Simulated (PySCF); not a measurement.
# SnO⁺: the SCF solver's settings

Aim: find out which solver settings change the answer for SnO⁺.

The runs use PySCF 2.14.0; method and basis as typed in the scripts.

6 further runs of the same task are left out: 3 for a known fault of the program, 3 that didn't finish.

## 1. The system as given

SnO⁺: 2 atoms, charge 1, spin multiplicity 2.

Bond lengths: Sn1–O2 2.050 Å.

## 2. The run that the others are compared with

input.py reads:

```python
from pyscf import gto, scf, mp

mol = gto.M(
    atom='Sn 0 0 0; O 0 0 2.05',
    basis='sto-3g',
    charge=1,
    spin=1,
    verbose=4,
)
mf = scf.UHF(mol)
mf.kernel()
mp.MP2(mf, frozen=19).kernel()
mf.dip_moment()
print('orbital energies (hartree):', [e[max(0, n-3):n+3].round(4) for e, n in zip(mf.mo_energy, mol.nelec)])
```

Command:

```
$ OMP_NUM_THREADS=1 python input.py
```

Its log is not repeated here.

In short: E(SCF) = -6036.855560 Eh, E(MP2) − E(SCF) = -0.08366 Eh, ⟨S²⟩ = 1.009.

No relativity is included for the heavy element. The bond length is a typed value, not an optimised one. The dipole of an ion depends on the origin.

## 3. Second-order solver on

Variant 1 changes second-order solver: off → on.

input.py, as its differences from that of step 2:

```diff
@@ -10,2 +10,3 @@
 mf = scf.UHF(mol)
+mf = mf.newton()
 mf.kernel()
```

Command:

```
$ OMP_NUM_THREADS=1 python input.py
```

The log of the run:

```text
PySCF version 2.14.0

[INPUT] verbose = 4
[INPUT] num. atoms = 2
[INPUT] num. electrons = 57
[INPUT] charge = 1
[INPUT] spin (= nelec alpha-beta = 2S) = 1
[INPUT] symmetry False subgroup None
[INPUT] Mole.unit = angstrom
[INPUT] Symbol           X                Y                Z      unit          X                Y                Z       unit  Magmom
[INPUT]  1 Sn     0.000000000000   0.000000000000   0.000000000000 AA    0.000000000000   0.000000000000   0.000000000000 Bohr   0.0
[INPUT]  2 O      0.000000000000   0.000000000000   2.050000000000 AA    0.000000000000   0.000000000000   3.873938555358 Bohr   0.0

nuclear repulsion = 103.25408993561
number of shells = 14
number of NR pGTOs = 96
number of NR cGTOs = 32
basis = sto-3g
ecp = {}

******** <class 'pyscf.soscf.newton_ah.SecondOrderUHF'> ********
method = SecondOrderUHF
initial guess = minao
damping factor = 0
level_shift factor = 0
DIIS = <class 'pyscf.scf.diis.CDIIS'>
diis_start_cycle = 1
diis_space = 8
diis_damp = 0
SCF conv_tol = 1e-09
SCF conv_tol_grad = None
SCF max_cycles = 50
direct_scf = True
direct_scf_tol = 1e-13
number electrons alpha = 29  beta = 28
******** <class 'pyscf.scf.uhf.UHF'> Newton solver flags ********
SCF tol = 1e-09
conv_tol_grad = None
max. SCF cycles = 50
direct_scf = True
direct_scf_tol = 1e-13
max_cycle_inner = 12
max_stepsize = 0.05
ah_start_tol = 1e+09
ah_level_shift = 0
ah_conv_tol = 1e-12
ah_lindep = 1e-14
ah_start_cycle = 1
ah_max_cycle = 40
ah_grad_trust_region = 2.5
kf_interval = 4
kf_trust_region = 5
canonicalization = True
Set conv_tol_grad to 3.16228e-05
[... the frontier-level lines of each cycle are left out ...]

Initial guess E= -6036.67355435997  |g|= 0.393917
macro= 0  E= -6036.84201695731  delta_E= -0.168463  |g|= 0.276624  3 KF 17 JK
macro= 1  E= -6036.85554073066  delta_E= -0.0135238  |g|= 0.0082077  4 KF 13 JK
macro= 2  E= -6036.85556021326  delta_E= -1.94826e-05  |g|= 2.57985e-05  3 KF 12 JK
macro= 3  E= -6036.85556021326  delta_E= -1.81899e-12  |g|= 4.12195e-06  1 KF 2 JK
Canonicalize SCF orbitals
macro X = 4  E=-6036.85556021326  |g|= 4.12195e-06  total 12 KF 49 JK
converged SCF energy = -6036.85556021326  <S^2> = 1.0092693  2S+1 = 2.2443434

******** <class 'pyscf.mp.ump2.UMP2'> ********
nocc = (np.int64(10), np.int64(9)), nmo = (13, 13)
frozen orbitals 19
E(UMP2) = -6036.93922043995  E_corr = -0.083660226693507
E(SCS-UMP2) = -6036.93094619249  E_corr = -0.075385979225941
E_corr(same-spin) = -0.0288534147764624
E_corr(oppo-spin) = -0.0548068119170446

WARN: System has nonzero charge 1; the dipole moment is origin-dependent.
Location of origin: [0. 0. 0.]

Dipole moment(X, Y, Z, Debye): -0.00000,  0.00000, -0.35010
orbital energies (hartree): [array([-0.6577, -0.6577, -0.5609, -0.1046, -0.1046,  0.0746]), array([-0.6035, -0.4879, -0.4879, -0.1171, -0.1171, -0.1156])]
```

Wall time 0.93 s (1 thread of Intel Xeon 6975P-C, shared host).

Result: E(SCF) = -6036.855560 Eh (no change), 4 macro-iterations, E(MP2) − E(SCF) = -0.08366 Eh, ⟨S²⟩ = 1.009.

## 4. Smearing width 0.005 hartree

Variant 2 changes smearing width: none → 0.005 hartree; step after the SCF: mp2 → none.

input.py, as its differences from that of step 2:

```diff
@@ -1,2 +1,2 @@
-from pyscf import gto, scf, mp
+from pyscf import gto, scf
 
@@ -10,4 +10,4 @@
 mf = scf.UHF(mol)
+mf = scf.addons.smearing_(mf, sigma=0.005, method='fermi')
 mf.kernel()
-mp.MP2(mf, frozen=19).kernel()
 mf.dip_moment()
```

Command:

```
$ OMP_NUM_THREADS=1 python input.py
```

The log of the run:

```text
[... 20 set-up lines left out, the same as in an earlier log ...]
******** <class 'pyscf.scf.smearing.SmearingUHF'> ********
method = SmearingUHF
[... 13 set-up lines left out, the same as in an earlier log ...]
Set gradient conv threshold to 3.16228e-05
init E= -6019.62751691974
    sigma = 0.005  Optimized mu = -0.581247991256  entropy = 1.44644093657
    Total E(T) = -6036.57576093788  Free energy = -6036.58299314257  E0 = -6036.57937704023
cycle= 1 E= -6036.57576093788  delta_E= -16.9  |g|= 0.617  |ddm|=  1.3
    sigma = 0.005  Optimized mu = -0.27652311085  entropy = 1.38727150054
    Total E(T) = -6035.75427341305  Free energy = -6035.76120977056  E0 = -6035.7577415918
cycle= 2 E= -6035.75427341305  delta_E= 0.821  |g|= 1.48  |ddm|=  1.6
    sigma = 0.005  Optimized mu = -0.350025580316  entropy = 1.38629436425
    Total E(T) = -6036.69704838232  Free energy = -6036.70397985414  E0 = -6036.70051411823
cycle= 3 E= -6036.69704838232  delta_E= -0.943  |g|= 0.215  |ddm|= 1.06
    sigma = 0.005  Optimized mu = -0.354436208478  entropy = 1.38629436112
    Total E(T) = -6036.72140892119  Free energy = -6036.728340393  E0 = -6036.7248746571
cycle= 4 E= -6036.72140892119  delta_E= -0.0244  |g|= 0.0329  |ddm|= 0.274
    sigma = 0.005  Optimized mu = -0.350348013566  entropy = 1.38629436112
    Total E(T) = -6036.72245404811  Free energy = -6036.72938551992  E0 = -6036.72591978401
cycle= 5 E= -6036.72245404811  delta_E= -0.00105  |g|= 0.0238  |ddm|= 0.0343
    sigma = 0.005  Optimized mu = -0.336721972159  entropy = 1.38629436112
    Total E(T) = -6036.72442250497  Free energy = -6036.73135397677  E0 = -6036.72788824087
cycle= 6 E= -6036.72442250497  delta_E= -0.00197  |g|= 0.00283  |ddm|= 0.136
    sigma = 0.005  Optimized mu = -0.33518849725  entropy = 1.38629436112
    Total E(T) = -6036.72445511801  Free energy = -6036.73138658981  E0 = -6036.72792085391
cycle= 7 E= -6036.72445511801  delta_E= -3.26e-05  |g|= 0.000468  |ddm|= 0.0181
    sigma = 0.005  Optimized mu = -0.334948756962  entropy = 1.38629436112
    Total E(T) = -6036.724455487  Free energy = -6036.73138695881  E0 = -6036.72792122291
cycle= 8 E= -6036.724455487  delta_E= -3.69e-07  |g|= 0.000115  |ddm|= 0.00212
    sigma = 0.005  Optimized mu = -0.33498384062  entropy = 1.38629436112
    Total E(T) = -6036.72445549649  Free energy = -6036.73138696829  E0 = -6036.72792123239
cycle= 9 E= -6036.72445549649  delta_E= -9.48e-09  |g|= 1.11e-05  |ddm|= 0.000252
    sigma = 0.005  Optimized mu = -0.334980798453  entropy = 1.38629436112
    Total E(T) = -6036.72445549654  Free energy = -6036.73138696835  E0 = -6036.72792123244
cycle= 10 E= -6036.72445549654  delta_E= -5.28e-11  |g|= 2.73e-06  |ddm|= 1.72e-05
    sigma = 0.005  Optimized mu = -0.334981706275  entropy = 1.38629436112
    Total E(T) = -6036.72445549655  Free energy = -6036.73138696835  E0 = -6036.72792123245
Extra cycle  E= -6036.72445549655  delta_E= -9.09e-12  |g|= 2.37e-06  |ddm|= 4.84e-06
converged SCF energy = -6036.72445549655  <S^2> = 7.1054274e-15  2S+1 = 1

WARN: System has nonzero charge 1; the dipole moment is origin-dependent.
Location of origin: [0. 0. 0.]

Dipole moment(X, Y, Z, Debye): -0.00000, -0.00000, -1.41241
orbital energies (hartree): [array([-0.5627, -0.5627, -0.335 , -0.118 , -0.118 ,  0.1759]), array([-0.6256, -0.5627, -0.5627, -0.335 , -0.118 , -0.118 ])]
```

It took 0.59 s on 1 thread of Intel Xeon 6975P-C, shared host.

Outcome: E(SCF) = -6036.724455 Eh, 10 cycles, ⟨S²⟩ = 0.000.

Smearing with one chemical potential does not keep the typed spin. The energy is that at the smeared occupations, without the entropy term. Smearing with one chemical potential need not keep the typed spin, and ⟨S²⟩ has no meaning at fractional occupations. Both spins end with the same levels: the smearing has lost the typed open shell.

## 5. Convergence threshold 1e-13 hartree

Variant 3 changes convergence threshold: default → 1e-13 hartree.

input.py, as its differences from that of step 2:

```diff
@@ -10,2 +10,3 @@
 mf = scf.UHF(mol)
+mf.conv_tol = 1e-13
 mf.kernel()
```

Command:

```
$ OMP_NUM_THREADS=1 python input.py
```

The log of the run:

```text
[... 20 set-up lines left out, the same as in an earlier log ...]
******** <class 'pyscf.scf.uhf.UHF'> ********
method = UHF
[... 7 set-up lines left out, the same as in an earlier log ...]
SCF conv_tol = 1e-13
[... 5 set-up lines left out, the same as in an earlier log ...]
Set gradient conv threshold to 3.16228e-07
init E= -6019.62751691974
[... the frontier-level lines of each cycle are left out ...]

cycle= 1 E= -6036.67355435997  delta_E=  -17  |g|= 0.394  |ddm|= 1.53
cycle= 2 E= -6036.03874144994  delta_E= 0.635  |g|= 1.13  |ddm|= 1.68
cycle= 3 E= -6036.8254324102  delta_E= -0.787  |g|= 0.0989  |ddm|= 1.11
cycle= 4 E= -6036.84504759531  delta_E= -0.0196  |g|= 0.0401  |ddm|= 0.291
cycle= 5 E= -6036.85011016123  delta_E= -0.00506  |g|= 0.021  |ddm|= 0.153
cycle= 6 E= -6036.85192233157  delta_E= -0.00181  |g|= 0.0146  |ddm|= 0.0988
cycle= 7 E= -6036.85348748184  delta_E= -0.00157  |g|= 0.00857  |ddm|= 0.148
cycle= 8 E= -6036.85400486028  delta_E= -0.000517  |g|= 0.00844  |ddm|= 0.0719
cycle= 9 E= -6036.85502827626  delta_E= -0.00102  |g|= 0.0118  |ddm|= 0.171
cycle= 10 E= -6036.85488360197  delta_E= 0.000145  |g|= 0.00576  |ddm|= 0.0598
cycle= 11 E= -6036.85458897177  delta_E= 0.000295  |g|= 0.024  |ddm|= 0.333
cycle= 12 E= -6036.8554460052  delta_E= -0.000857  |g|= 0.00577  |ddm|= 0.202
cycle= 13 E= -6036.85552589031  delta_E= -7.99e-05  |g|= 0.0034  |ddm|= 0.0345
cycle= 14 E= -6036.85556011818  delta_E= -3.42e-05  |g|= 0.000238  |ddm|= 0.0336
cycle= 15 E= -6036.85555982822  delta_E= 2.9e-07  |g|= 0.000433  |ddm|= 0.00459
cycle= 16 E= -6036.85556020947  delta_E= -3.81e-07  |g|= 5.55e-05  |ddm|= 0.00336
cycle= 17 E= -6036.85556021233  delta_E= -2.86e-09  |g|= 2.05e-05  |ddm|= 0.000345
cycle= 18 E= -6036.85556021318  delta_E= -8.48e-10  |g|= 4.55e-06  |ddm|= 0.00022
cycle= 19 E= -6036.85556021326  delta_E= -8.28e-11  |g|= 7.07e-07  |ddm|= 4.45e-05
cycle= 20 E= -6036.85556021326  delta_E= -9.09e-13  |g|= 1.27e-07  |ddm|= 1.45e-05
cycle= 21 E= -6036.85556021326  delta_E=    0  |g|= 9.24e-09  |ddm|= 1.58e-06
Extra cycle  E= -6036.85556021327  delta_E= -3.64e-12  |g|= 9.01e-09  |ddm|= 3.5e-08
converged SCF energy = -6036.85556021327  <S^2> = 1.0092692  2S+1 = 2.2443433

******** <class 'pyscf.mp.ump2.UMP2'> ********
nocc = (np.int64(10), np.int64(9)), nmo = (13, 13)
frozen orbitals 19
E(UMP2) = -6036.93922044177  E_corr = -0.0836602285026888
E(SCS-UMP2) = -6036.93094621594  E_corr = -0.0753860026719308
E_corr(same-spin) = -0.0288533902284183
E_corr(oppo-spin) = -0.0548068382742706

WARN: System has nonzero charge 1; the dipole moment is origin-dependent.
Location of origin: [0. 0. 0.]

Dipole moment(X, Y, Z, Debye):  0.00000, -0.00000, -0.35011
orbital energies (hartree): [array([-0.6577, -0.6577, -0.5609, -0.1046, -0.1046,  0.0746]), array([-0.6035, -0.4879, -0.4879, -0.1171, -0.1171, -0.1156])]
```

Wall time 0.69 s (1 thread of Intel Xeon 6975P-C, shared host).

Result: E(SCF) = -6036.855560 Eh (no change), 21 cycles, E(MP2) − E(SCF) = -0.08366 Eh, ⟨S²⟩ = 1.009.

## 6. All runs together

```csv
run,E(SCF) (hartree),from base (eV),cycles,"gap, α spin (eV)",after the SCF
base,-6036.855560,0,18,12.42,"MP2 correlation -2.277 eV, core frozen"
second-order solver on,-6036.855560,0.0000,4 macro,12.42,"MP2 correlation -2.277 eV, core frozen"
smearing width 0.005 hartree,-6036.724455,not comparable,10,n/a,n/a
convergence threshold 1e-13 hartree,-6036.855560,0.0000,21,12.42,"MP2 correlation -2.277 eV, core frozen"
```

Wall time on 1 thread of Intel Xeon 6975P-C, shared host, start-up included: base 0.84 s; second-order solver on 0.93 s; smearing width 0.005 hartree 0.59 s; convergence threshold 1e-13 hartree 0.69 s.

Distance from each run's final energy (log10 hartree) by cycle:

```csv
run,cycle 1,cycle 2,cycle 3,cycle 5,cycle 8,cycle 12
base,-0.7,-0.1,-1.5,-2.3,-2.8,-3.9
second-order solver on,-1.9,-4.7,< -11,done,done,done
smearing width 0.005 hartree,-0.8,0.0,-1.6,-2.7,-8.0,done
convergence threshold 1e-13 hartree,-0.7,-0.1,-1.5,-2.3,-2.8,-3.9
```

**Reading.** The SCF energy stays the same, to the digits that matter, with second-order solver on or convergence threshold 1e-13 hartree.
